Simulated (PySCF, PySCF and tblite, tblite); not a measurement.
# C₃H₆SSe: telling isomers apart by computed NMR, part 2 of 4

PySCF and tblite. Atoms count from 0. The steps go on from the part before.

### 7 Averages, isomer A: properties at WP04/pcSseg-1 in cyclohexane

The job: settings as JSON, then the geometry in Å.

```
{"job": {"study": "conf", "smiles": "[SeH]C1CSC1", "search": {"seed": 9465, "n_embed": 60, "ff_keep": 14, "window": 2.5, "nmax": 6, "temps": [250, 298.15, 350], "t_ref": 298.15, "order": 0.0005}, "level": {"nmr": {"xc": "WP04", "basis": "pcSseg-1", "solvent": "cyclohexane"}, "sp": {"xc": "r2SCAN", "basis": "def2-TZVP", "solvent": "cyclohexane"}}, "kind": "conf"}, "charge": 0, "multiplicity": 1}
Se     1.937773     1.000662    -0.488182
C      0.022759     0.607015    -0.190588
C     -0.562793    -0.560479    -0.974433
S     -1.602921    -1.034298     0.458946
C     -0.358642     0.094878     1.192230
H      2.383698    -0.322986    -0.104026
H     -0.489976     1.542536    -0.425766
H      0.154349    -1.352295    -1.190597
H     -1.129060    -0.311618    -1.867991
H      0.425216    -0.483695     1.681191
H     -0.774978     0.822950     1.883252
```

Output:

```text
conformer  sym    E(xTB)   E(DFT)   G(298.15 K)  weight  dipole/D
    1     Cs      0.000    0.000    0.000   0.7345    0.368
    2     C1      1.196    1.307    0.603   0.2655    1.314

mean shielding (ppm) by class
class atoms           250 K   298.15 K      350 K
  0 Se 0           1424.067   1431.475   1438.158
  1 C  1            124.967    125.158     125.33
  2 C  2,4          128.009    128.277    128.518
  3 S  3             456.03    454.379    452.889
  4 H  5             29.902     29.908     29.913
  5 H  6              27.86      27.81     27.765
  6 H  7,9           28.419     28.411     28.404
  7 H  8,10          28.769     28.786       28.8
```

The search (ETKDG and KDG, UFF, GFN2-xTB) embedded 60 structures, kept 2 distinct ones after the force field and 2 after xTB; 2 were carried on (window 2.5 kcal/mol at the search's own energies). Energies: r2SCAN/def2-TZVP in cyclohexane with D3(BJ).

The conformers at 298 K:

| no. | group | mirror pair | ΔE xTB | ΔE DFT | ΔG | weight (%) | μ (D) | H5–Se0–C1–C2 (°) | A, B, C (GHz) |
| --- | --- | --- | --- | --- | --- | --- | --- | --- | --- |
| 1 | Cs | no | 0.00 | 0.00 | 0.00 | 73.5 | 0.37 | -58 | 9.14, 1.07, 1.01 |
| 2 | C1 | yes | 1.20 | 1.31 | 0.60 | 26.6 | 1.31 | 72 | 9.13, 1.08, 1.00 |

Energies in kcal/mol. ΔG holds xTB vibrations and rotation, symmetry numbers and mirror pairs.

Weights (%) by temperature:

| no. | 250 K | 298 K | 350 K |
| --- | --- | --- | --- |
| 1 | 80.4 | 73.5 | 67.2 |
| 2 | 19.6 | 26.6 | 32.8 |

Other ways of weighting, at the same temperature:

| scheme | 1 | 2 | mean μ (D) |
| --- | --- | --- | --- |
| DFT free energy | 73 | 27 | 0.62 |
| DFT energy, symmetry counted | 82 | 18 | 0.54 |
| DFT energy alone | 90 | 10 | 0.46 |
| xTB energy, symmetry counted | 79 | 21 | 0.57 |
| xTB free energy | 70 | 30 | 0.66 |
| lowest conformer only | 100 | 0 | 0.37 |
| equal weights | 50 | 50 | 0.84 |

Shifts against references run at the same level (13C TMS 175.4, 1H TMS 31.99 ppm of shielding), by class of atoms, at 298 K:

| atoms | environment | no. 1 | no. 2 | average |
| --- | --- | --- | --- | --- |
| C1 | sp3 CH bonded to Se | 51.0 | 48.2 | 50.3 |
| C2, C4 | sp3 CH2 bonded to S | 48.2 | 44.3 | 47.1 |
| H6 | hydrogen on an sp3 CH bonded to Se | 3.99 | 4.71 | 4.18 |
| H7, H9 | hydrogen on an sp3 CH2 bonded to S | 3.55 | 3.66 | 3.58 |
| H8, H10 | hydrogen on an sp3 CH2 bonded to S | 3.27 | 3.03 | 3.20 |
| H5 | hydrogen on a selenium bonded to C | 2.10 | 2.02 | 2.08 |
| Se0 | selenium bonded to C, H | 1403 (σ) | 1510 (σ) | 1431 (σ) |
| S3 | sulfide sulfur | 461 (σ) | 437 (σ) | 454 (σ) |

Effective distances for nuclear Overhauser effects, ⟨r⁻⁶⟩^(−1/6) over all pairs of two classes (Å): H7···H8 2.00; H6···H8 2.44; H5···H7 2.78; H6···H7 3.06; H5···H6 3.09; H5···H8 3.87.

### 8 GFN2-xTB relaxation, isomer B, conformer 1

The job: settings as JSON, then the geometry in Å.

```
{"job": {"xc": "GFN2-xTB", "basis": "xTB", "kind": "relax"}, "charge": 0, "multiplicity": 1}
Se     2.464500    -0.230400     0.019000
C      0.748400     0.709500     0.223000
C     -0.355400    -0.206000     0.722200
C     -1.174600    -0.052500    -0.565300
S     -0.001000     1.055300    -1.377500
H      1.825100    -1.293800    -0.897700
H      0.850600     1.629100     0.842500
H     -0.888900     0.233300     1.599600
H     -0.035600    -1.254400     0.893000
H     -1.272900    -1.023100    -1.100100
H     -2.154700     0.435800    -0.384700
```

Output:

```text
step      E/eV     max force
  0    -431.64906    1.443
  1    -431.74274    0.864
  2    -431.79647    0.453
  3    -431.81733    0.399
  4    -431.83673    0.471
  5    -431.85316    0.403
  6    -431.86487    0.252
  7    -431.87026    0.164
  8    -431.87328    0.174
  9    -431.87572    0.172
 10    -431.87813    0.155
 11    -431.88016    0.128
 12    -431.88196    0.112
 13    -431.88384    0.134
 14    -431.88596    0.177
 15    -431.88778    0.175
 16    -431.88877    0.094
 17    -431.88919    0.058
 18    -431.88943    0.043
 19    -431.88963    0.055
 20    -431.88979    0.045
 21    -431.88990    0.029
 22    -431.88990    0.029
 23    -431.88995    0.018
 24    -431.89001    0.017
 25    -431.89003    0.017
 26    -431.89007    0.015
 27    -431.89009    0.015
 28    -431.89011    0.014
 29    -431.89013    0.010
 30    -431.89014    0.010
 31    -431.89015    0.009
 32    -431.89016    0.009
 33    -431.89017    0.009
 34    -431.89018    0.007
 35    -431.89019    0.009
 36    -431.89020    0.011
 37    -431.89022    0.015
 38    -431.89025    0.016
 39    -431.89028    0.017
 40    -431.89032    0.020
 41    -431.89037    0.026
 42    -431.89045    0.035
 43    -431.89057    0.041
 44    -431.89070    0.039
 45    -431.89081    0.033
 46    -431.89088    0.030
 47    -431.89094    0.032
 48    -431.89099    0.027
 49    -431.89104    0.021
 50    -431.89109    0.032
 51    -431.89117    0.041
 52    -431.89128    0.043
 53    -431.89143    0.032
 54    -431.89156    0.028
 55    -431.89166    0.027
 56    -431.89173    0.024
 57    -431.89178    0.017
 58    -431.89182    0.016
 59    -431.89184    0.014
 60    -431.89186    0.015
 61    -431.89188    0.013
 62    -431.89190    0.009
 63    -431.89191    0.010
 64    -431.89193    0.012
 65    -431.89195    0.013
 66    -431.89197    0.012
 67    -431.89199    0.013
 68    -431.89202    0.021
 69    -431.89207    0.027
 70    -431.89212    0.025
 71    -431.89217    0.019
 72    -431.89222    0.019
 73    -431.89227    0.020
 74    -431.89233    0.024
 75    -431.89237    0.019
 76    -431.89239    0.016
 77    -431.89241    0.013
 78    -431.89243    0.011
 79    -431.89244    0.011
 80    -431.89245    0.007
 81    -431.89245    0.003
```

Gain 0.243 eV; displacement 0.16 Å root mean square.

**GFN2-xTB relaxation, isomer B, conformer 2**

The job: settings as JSON, then the geometry in Å.

```
{"job": {"xc": "GFN2-xTB", "basis": "xTB", "kind": "relax"}, "charge": 0, "multiplicity": 1}
Se     1.635700    -1.611600    -0.592000
C      0.825800     0.026300     0.113700
C     -0.497900    -0.230500     0.802600
C     -1.288700     0.596600    -0.222300
S      0.156500     1.046200    -1.211200
H      2.762500    -0.800900    -1.231500
H      1.533900     0.597900     0.761800
H     -0.541800     0.229200     1.818500
H     -0.807600    -1.298700     0.797300
H     -2.005900    -0.033700    -0.790800
H     -1.767100     1.481800     0.239900
```

Output:

```text
step      E/eV     max force
  0    -431.63922    1.329
  1    -431.74288    0.954
  2    -431.79801    0.400
  3    -431.81269    0.336
  4    -431.82972    0.381
  5    -431.84162    0.286
  6    -431.84988    0.196
  7    -431.85360    0.120
  8    -431.85574    0.119
  9    -431.85724    0.106
 10    -431.85833    0.105
 11    -431.85904    0.069
 12    -431.85966    0.086
 13    -431.86034    0.085
 14    -431.86105    0.119
 15    -431.86159    0.099
 16    -431.86195    0.048
 17    -431.86222    0.049
 18    -431.86249    0.057
 19    -431.86272    0.064
 20    -431.86292    0.043
 21    -431.86309    0.046
 22    -431.86325    0.045
 23    -431.86340    0.034
 24    -431.86340    0.034
 25    -431.86346    0.025
 26    -431.86355    0.024
 27    -431.86358    0.027
 28    -431.86367    0.026
 29    -431.86372    0.028
 30    -431.86378    0.028
 31    -431.86384    0.037
 32    -431.86390    0.034
 33    -431.86397    0.029
 34    -431.86406    0.026
 35    -431.86416    0.038
 36    -431.86428    0.051
 37    -431.86444    0.049
 38    -431.86465    0.040
 39    -431.86494    0.053
 40    -431.86533    0.064
 41    -431.86586    0.069
 42    -431.86649    0.068
 43    -431.86716    0.070
 44    -431.86781    0.070
 45    -431.86836    0.074
 46    -431.86868    0.049
 47    -431.86878    0.046
 48    -431.86900    0.041
 49    -431.86911    0.025
 50    -431.86927    0.024
 51    -431.86933    0.025
 52    -431.86942    0.022
 53    -431.86949    0.023
 54    -431.86957    0.024
 55    -431.86965    0.025
 56    -431.86975    0.031
 57    -431.86986    0.038
 58    -431.87003    0.054
 59    -431.87031    0.068
 60    -431.87078    0.076
 61    -431.87143    0.069
 62    -431.87202    0.058
 63    -431.87243    0.057
 64    -431.87271    0.053
 65    -431.87298    0.053
 66    -431.87330    0.042
 67    -431.87377    0.040
 68    -431.87394    0.040
 69    -431.87413    0.040
 70    -431.87427    0.028
 71    -431.87438    0.022
 72    -431.87447    0.020
 73    -431.87453    0.020
 74    -431.87456    0.015
 75    -431.87459    0.015
 76    -431.87462    0.012
 77    -431.87464    0.013
 78    -431.87467    0.017
 79    -431.87471    0.014
 80    -431.87474    0.013
 81    -431.87477    0.012
 82    -431.87478    0.008
 83    -431.87479    0.005
 84    -431.87479    0.005
 85    -431.87480    0.004
```

The energy fell by 0.236 eV, and the atoms moved 0.24 Å (root mean square).

GFN2-xTB relaxation, isomer B, conformer 3:

The job: settings as JSON, then the geometry in Å.

```
{"job": {"xc": "GFN2-xTB", "basis": "xTB", "kind": "relax"}, "charge": 0, "multiplicity": 1}
Se     2.335500    -0.437600     0.445400
C      0.542200    -0.676900    -0.321400
C     -0.271400     0.589200    -0.293600
C     -1.306500     0.046300     0.666000
S     -0.519600    -1.594200     0.853400
H      2.740600     0.422000    -0.760800
H      0.572400    -1.161100    -1.315600
H     -0.720600     0.812300    -1.287800
H      0.265900     1.463900     0.125600
H     -1.314400     0.586200     1.644900
H     -2.318700    -0.047400     0.218000
```

Output:

```text
step      E/eV     max force
  0    -431.62906    1.467
  1    -431.71759    0.944
  2    -431.76320    0.443
  3    -431.78042    0.374
  4    -431.79217    0.378
  5    -431.80402    0.327
  6    -431.81228    0.266
  7    -431.81580    0.115
  8    -431.81715    0.099
  9    -431.81808    0.088
 10    -431.81888    0.073
 11    -431.81932    0.054
 12    -431.81956    0.043
 13    -431.81977    0.048
 14    -431.81999    0.047
 15    -431.82016    0.029
 16    -431.82016    0.029
 17    -431.82022    0.025
 18    -431.82029    0.020
 19    -431.82032    0.020
 20    -431.82038    0.021
 21    -431.82043    0.023
 22    -431.82051    0.030
 23    -431.82060    0.036
 24    -431.82071    0.033
 25    -431.82084    0.042
 26    -431.82101    0.042
 27    -431.82121    0.041
 28    -431.82144    0.047
 29    -431.82169    0.048
 30    -431.82196    0.049
 31    -431.82228    0.052
 32    -431.82265    0.067
 33    -431.82301    0.054
 34    -431.82333    0.047
 35    -431.82358    0.045
 36    -431.82382    0.049
 37    -431.82410    0.059
 38    -431.82445    0.061
 39    -431.82487    0.078
 40    -431.82535    0.076
 41    -431.82580    0.075
 42    -431.82618    0.066
 43    -431.82648    0.059
 44    -431.82662    0.057
 45    -431.82685    0.049
 46    -431.82698    0.032
 47    -431.82712    0.022
 48    -431.82718    0.026
 49    -431.82727    0.025
 50    -431.82732    0.022
 51    -431.82741    0.027
 52    -431.82751    0.034
 53    -431.82762    0.029
 54    -431.82770    0.020
 55    -431.82776    0.026
 56    -431.82782    0.029
 57    -431.82792    0.030
 58    -431.82806    0.034
 59    -431.82819    0.029
 60    -431.82832    0.032
 61    -431.82849    0.043
 62    -431.82878    0.059
 63    -431.82924    0.073
 64    -431.82979    0.076
 65    -431.83030    0.057
 66    -431.83065    0.076
 67    -431.83115    0.070
 68    -431.83149    0.076
 69    -431.83210    0.038
 70    -431.83245    0.038
 71    -431.83290    0.033
 72    -431.83303    0.041
 73    -431.83314    0.026
 74    -431.83323    0.032
 75    -431.83331    0.028
 76    -431.83341    0.013
 77    -431.83344    0.014
 78    -431.83346    0.014
 79    -431.83347    0.010
 80    -431.83349    0.011
 81    -431.83350    0.007
 82    -431.83350    0.004
```

Gain 0.204 eV; displacement 0.26 Å root mean square.

### 9 Shieldings, isomer B, conformer 1: WP04/pcSseg-1 in cyclohexane

The job: settings as JSON, then the geometry in Å.

```
{"job": {"xc": "WP04", "basis": "pcSseg-1", "solvent": "cyclohexane", "kind": "nmr", "pop": false}, "charge": 0, "multiplicity": 1}
Se     2.464983    -0.305579    -0.057583
C      0.770285     0.692254     0.243537
C     -0.402873    -0.152941     0.736237
C     -1.199546    -0.099824    -0.566203
S     -0.120868     1.205515    -1.265521
H      1.866437    -1.273023    -0.951938
H      1.057116     1.538227     0.868079
H     -0.925605     0.338148     1.557123
H     -0.128701    -1.159967     1.053935
H     -1.143400    -1.005914    -1.166851
H     -2.232404     0.225775    -0.476777
```

Output:

```text
coarse grid: 44024 points
cycle   1  E = -2936.4493106763  dE = -5.314e-01  |g| = 5.289e-01  |ddm| = 3.251e+00
cycle   2  E = -2936.4411831027  dE =  8.128e-03  |g| = 4.669e-01  |ddm| = 9.770e-01
cycle   3  E = -2936.4896555901  dE = -4.847e-02  |g| = 1.499e-01  |ddm| = 5.438e-01
cycle   4  E = -2936.4943356630  dE = -4.680e-03  |g| = 6.878e-02  |ddm| = 2.011e-01
cycle   5  E = -2936.4953996858  dE = -1.064e-03  |g| = 1.175e-02  |ddm| = 7.122e-02
cycle   6  E = -2936.4954281077  dE = -2.842e-05  |g| = 4.664e-03  |ddm| = 1.355e-02
cycle   7  E = -2936.4954333498  dE = -5.242e-06  |g| = 6.433e-04  |ddm| = 4.277e-03
final grid: 90680 points
cycle   8  E = -2936.4953949159  dE = -5.323e-08  |g| = 1.048e-03  |ddm| = 3.513e-03
cycle   9  E = -2936.4953944575  dE =  4.584e-07  |g| = 1.705e-03  |ddm| = 2.374e-03
cycle  10  E = -2936.4953952001  dE = -7.425e-07  |g| = 1.535e-04  |ddm| = 1.475e-03
cycle  11  E = -2936.4953952055  dE = -5.423e-09  |g| = 3.707e-05  |ddm| = 1.468e-04
cycle  12  E = -2936.4953952058  dE = -3.402e-10  |g| = 7.855e-06  |ddm| = 4.391e-05
converged SCF energy = -2936.4953952058

GIAO shielding tensors (ppm)
atom      isotropic    diamagn.    paramagn.     s11        s22        s33       span
  0 Se    1295.526    3003.820   -1708.293    593.058   1277.966   2015.555   1422.497
  1 C      107.769     250.590    -142.821     63.340    127.698    132.270     68.931
  2 C      129.975     248.836    -118.861     92.713    134.954    162.257     69.543
  3 C      144.037     251.413    -107.377    127.264    135.327    169.518     42.255
  4 S      340.194    1059.058    -718.865     20.408    249.886    750.287    729.878
  5 H       29.166      30.526      -1.360     21.815     28.378     37.305     15.490
  6 H       27.484      30.144      -2.659     22.417     27.778     32.258      9.841
  7 H       28.294      30.053      -1.759     25.271     26.772     32.838      7.567
  8 H       29.226      30.832      -1.605     24.965     28.608     34.107      9.142
  9 H       28.301      30.503      -2.202     24.924     27.012     32.966      8.042
 10 H       29.116      29.320      -0.204     25.209     26.911     35.229     10.021
```

Run time: 11 s. Hardware: 1 thread of Arm Neoverse V2, shared host.

In short: HOMO -7.41 eV, LUMO -2.33 eV; dipole 2.39 D.

(Part 2 of 4 ends here.)
